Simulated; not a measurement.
Write the native input for the program that does the following.

| Property | Result |
| --- | --- |
| Task | single point |
| Functional | LC-wPBE |
| Dispersion | D3(BJ) |
| Potentials or basis | built-in PAW |
| Cutoff | 420 eV (not typed: the program's choice for these potentials) |
| k mesh | 5 × 5 × 5 |
| Occupations | fermi-dirac, width 0.1 eV |
| Spin | spin-orbit coupling, no magnetisation |

The system is ZrB.

```
Zr B
1.0
     0.00000    2.32500    2.32500
     2.32500    0.00000    2.32500
     2.32500    2.32500    0.00000
Zr B
1 1
Cartesian
  0.0000 0.0000 0.0000
  2.3250 2.3250 2.3250
```

These files were run (other wordings do the same):

input.yaml

```yaml
crystal:
  lattice:
    - [0.0, 2.325, 2.325]
    - [2.325, 0.0, 2.325]
    - [2.325, 2.325, 0.0]
  atoms:
    - { symbol: Zr, position: [0.0, 0.0, 0.0] }
    - { symbol: B, position: [0.5, 0.5, 0.5] }
hamiltonian:
  xc: lc_wpbe
  pseudopotentials: { kind: paw_fr }
  dispersion: d3bj
magnetization:
  noncollinear: true
  spin_orbit: true
kpoints:
  mp_grid: { grid: [5, 5, 5] }
scf:
  occupations: { method: fermi_dirac, width: 0.1 }
output:
  forces: true
  stress: true
  eigenvalues: true
  write_density: true
  write_potential: true
  elf: true
  volumetric_format: npy
```

Potentials or basis: built-in PAW.

Run with:

```console
$ dft run input.yaml --threads 1 --pin off --max-ram 2560MiB --backend cpu --events-out ev --progress --plain --runs-dir out
```

It gave:

```json
{
 "Pressure": "23.0 GPa",
 "Band gap on the k mesh": "none (metal or under the smearing width)"
}
```

Caveat: the k mesh is coarse (spacing up to 0.47 Å⁻¹), so the values aren't converged, least of all with exact exchange; so large a pressure means that the cell lies far from this level's equilibrium, or that cutoff or potentials fall short; pairwise dispersion overbinds metals, which lowers pressure and volume; the PAW data sets come from PBE, with cores solved anew for the run's functional, which leaves a small shift of forces and pressure; the thresholds are loose for stress.

Run time: 2 min on 1 thread of Arm Neoverse V1, on a shared host, peak memory 0.88 GiB.
